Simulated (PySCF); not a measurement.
# C₄H₁₀Si: NMR shifts at several levels of theory, part 2 of 2

PySCF 2.14.0. Atoms count from 0. The steps go on from the part before.

## 8. Shielding tensors: PBE0/aug-cc-pVDZ

The job: settings as JSON, then the geometry in Å.

```
{"job": {"kind": "nmr", "xc": "PBE0", "basis": "aug-cc-pVDZ", "pop": true}, "charge": 0, "multiplicity": 1}
C     -0.632111    -0.854299    -0.295984
C     -0.777371     0.618082     0.101103
C      0.481270     1.376664    -0.351328
Si     1.879172     0.126650    -0.038426
C      0.729112    -1.369414     0.200329
H     -1.468844    -1.460097     0.089167
H     -0.673903    -0.930664    -1.397416
H     -0.871395     0.683579     1.200025
H     -1.697676     1.058829    -0.316142
H      0.429869     1.592854    -1.431772
H      0.609026     2.340755     0.163181
H      2.817721    -0.008423    -1.196663
H      2.695252     0.431327     1.178850
H      1.055204    -2.283457    -0.317427
H      0.679055    -1.610324     1.275924
```

With the program's defaults for keys left out, this is: GIAO PBE0/aug-cc-pVDZ NMR shielding, non-relativistic, gas phase.

Output:

```text
coarse grid: 12168 points
cycle   1  E = -447.5813868914  dE =  3.111e-01  |g| = 4.024e-01  |ddm| = 9.042e+00
cycle   2  E = -447.5511537005  dE =  3.023e-02  |g| = 5.221e-01  |ddm| = 2.018e+00
cycle   3  E = -447.6260848344  dE = -7.493e-02  |g| = 3.527e-02  |ddm| = 1.092e+00
cycle   4  E = -447.6264179430  dE = -3.331e-04  |g| = 1.034e-02  |ddm| = 1.281e-01
cycle   5  E = -447.6264432863  dE = -2.534e-05  |g| = 3.667e-03  |ddm| = 3.377e-02
cycle   6  E = -447.6264469419  dE = -3.656e-06  |g| = 5.716e-04  |ddm| = 1.022e-02
final grid: 110480 points
cycle   7  E = -447.6377693895  dE = -2.160e-05  |g| = 7.487e-03  |ddm| = 2.021e-01
cycle   8  E = -447.6377569706  dE =  1.242e-05  |g| = 1.011e-02  |ddm| = 4.147e-02
cycle   9  E = -447.6377846109  dE = -2.764e-05  |g| = 3.101e-04  |ddm| = 2.155e-02
cycle  10  E = -447.6377846388  dE = -2.788e-08  |g| = 5.451e-05  |ddm| = 1.124e-03
cycle  11  E = -447.6377846394  dE = -6.402e-10  |g| = 3.013e-05  |ddm| = 2.227e-04
converged SCF energy = -447.6377846394

GIAO shielding tensors (ppm)
atom      isotropic    diamagn.    paramagn.     s11        s22        s33       span
  0 C      164.862     208.061     -43.199    146.436    168.963    179.186     32.750
  1 C      164.854     208.612     -43.758    146.421    169.055    179.085     32.665
  2 C      186.015     209.409     -23.394    172.034    179.675    206.337     34.303
  3 Si     444.808     891.475    -446.667    388.828    448.259    497.337    108.509
  4 C      186.288     209.715     -23.427    172.314    179.884    206.666     34.352
  5 H       29.218      28.281       0.937     24.023     27.345     36.285     12.262
  6 H       30.248      26.400       3.848     25.510     28.319     36.915     11.405
  7 H       30.248      26.346       3.903     25.552     28.292     36.902     11.350
  8 H       29.222      28.287       0.935     24.027     27.332     36.306     12.279
  9 H       30.745      27.737       3.008     26.001     27.985     38.249     12.249
 10 H       30.283      29.855       0.428     25.825     27.365     37.660     11.835
 11 H       27.097      26.712       0.385     23.821     24.527     32.942      9.121
 12 H       27.115      26.874       0.240     23.827     24.548     32.968      9.141
 13 H       30.298      30.038       0.260     25.817     27.392     37.684     11.867
 14 H       30.725      27.563       3.162     25.953     27.983     38.240     12.287
```

Run time: 21 s. Hardware: 1 thread of Arm Neoverse V1, shared host; peak memory 0.93 GiB.

In short: δ C0 30.3, C2 9.0, Si3 -28.1, H11 4.29, H5 1.66 ppm (means over like atoms).

## 9. Shielding tensors: PBE0/IGLO-III

Same as in step 8 but for these lines:

```diff
@@ -1,2 +1,2 @@
-{"job": {"kind": "nmr", "xc": "PBE0", "basis": "aug-cc-pVDZ", "pop": true}, "charge": 0, "multiplicity": 1}
+{"job": {"kind": "nmr", "xc": "PBE0", "basis": "IGLO-III", "pop": true}, "charge": 0, "multiplicity": 1}
 C     -0.632111    -0.854299    -0.295984
```

Method: GIAO PBE0/IGLO-III NMR shielding, non-relativistic, gas phase.

Output:

```text
coarse grid: 12168 points
cycle   1  E = -447.6453107163  dE =  2.543e-01  |g| = 4.409e-01  |ddm| = 2.503e+00
cycle   2  E = -447.6128190263  dE =  3.249e-02  |g| = 5.566e-01  |ddm| = 6.478e-01
cycle   3  E = -447.6931013374  dE = -8.028e-02  |g| = 4.940e-02  |ddm| = 3.823e-01
cycle   4  E = -447.6936134026  dE = -5.121e-04  |g| = 1.370e-02  |ddm| = 4.105e-02
cycle   5  E = -447.6936473554  dE = -3.395e-05  |g| = 4.380e-03  |ddm| = 1.104e-02
cycle   6  E = -447.6936521426  dE = -4.787e-06  |g| = 8.087e-04  |ddm| = 3.234e-03
final grid: 110480 points
cycle   7  E = -447.6961427527  dE = -7.974e-05  |g| = 7.524e-03  |ddm| = 5.764e-02
cycle   8  E = -447.6961319942  dE =  1.076e-05  |g| = 9.794e-03  |ddm| = 1.080e-02
cycle   9  E = -447.6961563412  dE = -2.435e-05  |g| = 5.043e-04  |ddm| = 6.104e-03
cycle  10  E = -447.6961563937  dE = -5.252e-08  |g| = 1.402e-04  |ddm| = 4.406e-04
cycle  11  E = -447.6961563973  dE = -3.672e-09  |g| = 4.757e-05  |ddm| = 1.242e-04
cycle  12  E = -447.6961563979  dE = -5.477e-10  |g| = 7.032e-06  |ddm| = 3.267e-05
converged SCF energy = -447.6961563979

GIAO shielding tensors (ppm)
atom      isotropic    diamagn.    paramagn.     s11        s22        s33       span
  0 C      152.237     245.719     -93.482    132.273    156.270    168.168     35.895
  1 C      152.254     246.397     -94.143    132.293    156.372    168.098     35.805
  2 C      174.156     249.396     -75.240    159.327    168.208    194.933     35.605
  3 Si     374.603     892.820    -518.218    321.641    375.048    427.120    105.479
  4 C      174.445     249.381     -74.936    159.673    168.399    195.262     35.589
  5 H       29.291      28.970       0.321     24.059     27.495     36.318     12.259
  6 H       30.218      30.457      -0.239     25.486     28.341     36.827     11.341
  7 H       30.217      30.897      -0.680     25.524     28.313     36.814     11.290
  8 H       29.294      29.157       0.138     24.063     27.482     36.338     12.275
  9 H       30.758      29.604       1.153     26.099     27.970     38.203     12.104
 10 H       30.332      28.418       1.914     25.865     27.430     37.702     11.838
 11 H       27.063      29.745      -2.682     23.945     24.609     32.635      8.690
 12 H       27.081      29.877      -2.796     23.952     24.630     32.661      8.709
 13 H       30.345      28.201       2.144     25.853     27.457     37.725     11.872
 14 H       30.737      29.694       1.043     26.050     27.966     38.196     12.147
```

Wall time 33 s (1 thread of Arm Neoverse V1, shared host); peak memory 1 GiB.

Key values: δ C0 31.5, C2 9.5, Si3 -29.3, H11 4.30, H5 1.62 ppm (means over like atoms).

## 10. Shielding tensors: PBE0/pcSseg-0

Same as in step 9 but for these lines:

```diff
@@ -1,2 +1,2 @@
-{"job": {"kind": "nmr", "xc": "PBE0", "basis": "IGLO-III", "pop": true}, "charge": 0, "multiplicity": 1}
+{"job": {"kind": "nmr", "xc": "PBE0", "basis": "pcSseg-0", "pop": true}, "charge": 0, "multiplicity": 1}
 C     -0.632111    -0.854299    -0.295984
```

With the program's defaults for keys left out, this is: GIAO PBE0/pcSseg-0 NMR shielding, non-relativistic, gas phase.

Output:

```text
coarse grid: 12168 points
cycle   1  E = -446.8895581409  dE =  2.231e-01  |g| = 3.156e-01  |ddm| = 3.667e+00
cycle   2  E = -446.8808177565  dE =  8.740e-03  |g| = 3.652e-01  |ddm| = 8.228e-01
cycle   3  E = -446.9167012924  dE = -3.588e-02  |g| = 1.766e-02  |ddm| = 4.872e-01
cycle   4  E = -446.9167828176  dE = -8.153e-05  |g| = 6.528e-03  |ddm| = 4.439e-02
cycle   5  E = -446.9167960974  dE = -1.328e-05  |g| = 6.290e-04  |ddm| = 1.409e-02
cycle   6  E = -446.9167962245  dE = -1.271e-07  |g| = 2.327e-04  |ddm| = 1.590e-03
final grid: 110480 points
cycle   7  E = -446.9319757344  dE = -1.350e-05  |g| = 4.808e-03  |ddm| = 2.224e-02
cycle   8  E = -446.9319730252  dE =  2.709e-06  |g| = 5.783e-03  |ddm| = 1.278e-02
cycle   9  E = -446.9319818440  dE = -8.819e-06  |g| = 1.145e-04  |ddm| = 7.444e-03
cycle  10  E = -446.9319818474  dE = -3.376e-09  |g| = 7.188e-05  |ddm| = 3.331e-04
cycle  11  E = -446.9319818487  dE = -1.244e-09  |g| = 1.487e-05  |ddm| = 8.487e-05
cycle  12  E = -446.9319818487  dE = -6.594e-11  |g| = 2.101e-06  |ddm| = 3.297e-05
converged SCF energy = -446.9319818487

GIAO shielding tensors (ppm)
atom      isotropic    diamagn.    paramagn.     s11        s22        s33       span
  0 C      163.415     243.008     -79.593    139.994    169.640    180.611     40.617
  1 C      163.384     243.052     -79.668    139.889    169.725    180.539     40.650
  2 C      185.928     250.900     -64.972    168.356    179.710    209.718     41.362
  3 Si     400.519     877.834    -477.314    336.394    395.221    469.943    133.549
  4 C      186.159     251.211     -65.052    168.553    179.939    209.983     41.430
  5 H       31.000      30.241       0.759     25.104     28.638     39.258     14.153
  6 H       31.814      30.149       1.665     26.647     29.660     39.135     12.489
  7 H       31.810      29.700       2.110     26.676     29.632     39.123     12.447
  8 H       31.001      30.370       0.630     25.103     28.627     39.273     14.170
  9 H       32.224      30.466       1.758     26.888     29.341     40.443     13.555
 10 H       32.071      30.619       1.452     26.751     28.769     40.691     13.940
 11 H       28.634      27.837       0.798     24.957     25.945     35.002     10.045
 12 H       28.639      27.660       0.980     24.947     25.957     35.014     10.067
 13 H       32.079      30.877       1.202     26.742     28.794     40.702     13.960
 14 H       32.201      30.204       1.998     26.838     29.328     40.437     13.599
```

Run time: 5 s. Hardware: 1 thread of Arm Neoverse V1, shared host; peak memory 0.47 GiB.

This run: δ C0 30.1, C2 7.5, Si3 -52.0, H11 4.20, H5 1.43 ppm (means over like atoms).

## 11. Nuclear shieldings: PBE0/pcSseg-2

Same as in step 10 but for these lines:

```diff
@@ -1,2 +1,2 @@
-{"job": {"kind": "nmr", "xc": "PBE0", "basis": "pcSseg-0", "pop": true}, "charge": 0, "multiplicity": 1}
+{"job": {"kind": "nmr", "xc": "PBE0", "basis": "pcSseg-2", "pop": true}, "charge": 0, "multiplicity": 1}
 C     -0.632111    -0.854299    -0.295984
```

Method: GIAO PBE0/pcSseg-2 NMR shielding, non-relativistic, gas phase.

Output:

```text
coarse grid: 12168 points
cycle   1  E = -447.6427909599  dE =  2.634e-01  |g| = 4.310e-01  |ddm| = 2.517e+00
cycle   2  E = -447.6094005277  dE =  3.339e-02  |g| = 5.567e-01  |ddm| = 7.132e-01
cycle   3  E = -447.6910352658  dE = -8.163e-02  |g| = 4.426e-02  |ddm| = 4.256e-01
cycle   4  E = -447.6914524498  dE = -4.172e-04  |g| = 1.180e-02  |ddm| = 4.983e-02
cycle   5  E = -447.6914782034  dE = -2.575e-05  |g| = 4.413e-03  |ddm| = 1.245e-02
cycle   6  E = -447.6914831598  dE = -4.956e-06  |g| = 6.564e-04  |ddm| = 3.638e-03
final grid: 110480 points
cycle   7  E = -447.6976793581  dE = -8.392e-05  |g| = 7.203e-03  |ddm| = 4.885e-02
cycle   8  E = -447.6976687936  dE =  1.056e-05  |g| = 9.591e-03  |ddm| = 1.143e-02
cycle   9  E = -447.6976926307  dE = -2.384e-05  |g| = 4.273e-04  |ddm| = 6.883e-03
cycle  10  E = -447.6976926665  dE = -3.575e-08  |g| = 1.086e-04  |ddm| = 5.059e-04
cycle  11  E = -447.6976926688  dE = -2.343e-09  |g| = 4.265e-05  |ddm| = 1.351e-04
cycle  12  E = -447.6976926692  dE = -4.020e-10  |g| = 6.499e-06  |ddm| = 3.291e-05
converged SCF energy = -447.6976926692

GIAO shielding tensors (ppm)
atom      isotropic    diamagn.    paramagn.     s11        s22        s33       span
  0 C      152.195     244.232     -92.037    132.293    156.163    168.130     35.837
  1 C      152.208     244.772     -92.564    132.299    156.265    168.060     35.761
  2 C      174.426     245.489     -71.062    159.453    168.378    195.447     35.994
  3 Si     369.642     877.248    -507.606    315.354    369.634    423.937    108.583
  4 C      174.710     245.652     -70.942    159.797    168.564    195.770     35.973
  5 H       29.158      29.645      -0.487     23.872     27.298     36.304     12.432
  6 H       30.120      31.288      -1.169     25.374     28.176     36.809     11.434
  7 H       30.119      31.681      -1.562     25.412     28.149     36.795     11.383
  8 H       29.161      29.805      -0.644     23.877     27.284     36.323     12.447
  9 H       30.625      30.218       0.408     25.917     27.748     38.212     12.295
 10 H       30.179      29.086       1.093     25.612     27.203     37.722     12.111
 11 H       27.067      28.737      -1.671     23.946     24.608     32.646      8.700
 12 H       27.085      28.823      -1.739     23.955     24.628     32.671      8.716
 13 H       30.192      28.908       1.284     25.602     27.229     37.746     12.145
 14 H       30.605      30.329       0.276     25.864     27.746     38.204     12.339
```

Run time: 47 s. Hardware: 1 thread of Arm Neoverse V1, shared host; peak memory 1.2 GiB.

In short: δ C0 31.9, C2 9.6, Si3 -28.4, H11 4.17, H5 1.61 ppm (means over like atoms).

## 12. Comparing the runs: NMR shifts

Shifts (ppm), means over like atoms, with basis size and wall time:

```
               run    C0   C2   H11    H5    H9    Si3  functions   time
       PBE0/6-31G*  28.6  8.8  4.37  1.64  0.84   -7.7         94  7.4 s
PBE0/6-311+G(2d,p)  30.3  9.1  4.38  1.59  0.82  -27.6        203   21 s
     PBE0/def2-SVP  28.3  7.9  4.16  1.36  0.68  -31.5        124  9.2 s
    PBE0/def2-TZVP  31.1  9.3  4.41  1.59  0.82  -28.8        221   24 s
      PBE0/cc-pVDZ  30.9  9.9  4.09  1.51  0.82  -25.2        124  9.8 s
      PBE0/cc-pVTZ  30.9  9.2  4.20  1.59  0.83  -23.9        294   36 s
  PBE0/aug-cc-pVDZ  30.3  9.0  4.29  1.66  0.88  -28.1        209   21 s
     PBE0/IGLO-III  31.5  9.5  4.30  1.62  0.83  -29.3        284   33 s
     PBE0/pcSseg-0  30.1  7.5  4.20  1.43  0.69  -52.0         69    5 s
     PBE0/pcSseg-2  31.9  9.6  4.17  1.61  0.84  -28.4        327   47 s
```

## 13. What came out

This closing draws on all 2 parts.

| quantity | value |
| --- | --- |
| 13C shifts against TMS (PBE0/6-31G*, means over atoms taken as alike) | 28.6, 8.8 ppm |
| 1H shifts against TMS (PBE0/6-31G*, means over atoms taken as alike) | 4.37, 1.64, 0.84 ppm |
| 29Si shifts against TMS (PBE0/6-31G*) | -7.7 ppm |
| range of the shift of Si3 | -52.0 to -7.7 ppm |

Single values in the summary come from the first sound run of each kind (PBE0/6-31G*), which need not be the best level. At PBE0/6-31G*: Shielding is most anisotropic at Si3 (span 97 ppm, paramagnetic term -456 ppm). In ppm, Si3 moves most: its shift spreads over 44.3 ppm, from -52.0 (PBE0/pcSseg-0) to -7.7 (PBE0/6-31G*).
